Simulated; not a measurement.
# CdSeO3: the cost of one run

Program: an electronic-structure code. Level of theory: DFT PBE, scalar-relativistic, plane waves, PAW. These are calculated values, not measurements.

## Step 1: The structure to begin with

Symmetry: Pm-3m, No. 221, cubic system. The conventional cell has a = 4.042 Å, b = 4.042 Å, c = 4.042 Å, α = 90.00°, β = 90.00°, γ = 90.00°. Cd (site symmetry m-3m) is surrounded by 6 O at 2.02 Å. Around Se (site symmetry m-3m) lie 12 O at 2.86 Å. Around O (site symmetry 4/mmm) lie 2 Cd at 2.02 Å.

As a file:

```cif
data_structure
_symmetry_space_group_name_H-M 'P 1'
_symmetry_Int_Tables_number 1
_cell_length_a 4.0417
_cell_length_b 4.0417
_cell_length_c 4.0417
_cell_angle_alpha 90.000
_cell_angle_beta 90.000
_cell_angle_gamma 90.000
_cell_volume 66.02
loop_
_atom_site_label
_atom_site_type_symbol
_atom_site_fract_x
_atom_site_fract_y
_atom_site_fract_z
_atom_site_occupancy
Cd1 Cd 0.50000 0.50000 0.50000 1
Se1 Se 0.00000 0.00000 0.00000 1
O1 O 0.50000 0.00000 0.50000 1
O2 O 0.50000 0.50000 0.00000 1
O3 O 0.00000 0.50000 0.50000 1
```

The cell is invented: species swapped into a database cell of SrVO3 (Pm-3m, No. 221), with Se on the Sr sites and Cd on the V sites. Its size is a rough estimate.

## Step 2: Probe: one point on a coarse mesh

Input file input.yaml:

```yaml
crystal:
  lattice:
    - [4.04168096, 0.0, 0.0]
    - [0.0, 4.04168096, 0.0]
    - [0.0, 0.0, 4.04168096]
  atoms:
    - { symbol: Cd, position: [0.5, 0.5, 0.5] }
    - { symbol: Se, position: [0.0, 0.0, 0.0] }
    - { symbol: O, position: [0.5, 0.0, 0.5] }
    - { symbol: O, position: [0.5, 0.5, 0.0] }
    - { symbol: O, position: [0.0, 0.5, 0.5] }
basis:
  ecutwfc: 420
kpoints:
  mp_grid: { grid: [4, 4, 4] }
hamiltonian:
  xc: pbe
scf:
  occupations: { method: gaussian, width: 0.1 }
  lower_state_search: "off"
output:
  forces: true
  stress: true
  eigenvalues: true
```

On the command line:

```sh
$ dft run input.yaml --threads 1 --pin off --max-ram 2560MiB --backend cpu --events-out ev --progress --plain --runs-dir out
```

Q: Estimate wall time and peak memory on 1 thread of AMD EPYC (Zen 3), shared host.

About 3.5 s, with a peak of 0.35 GiB.
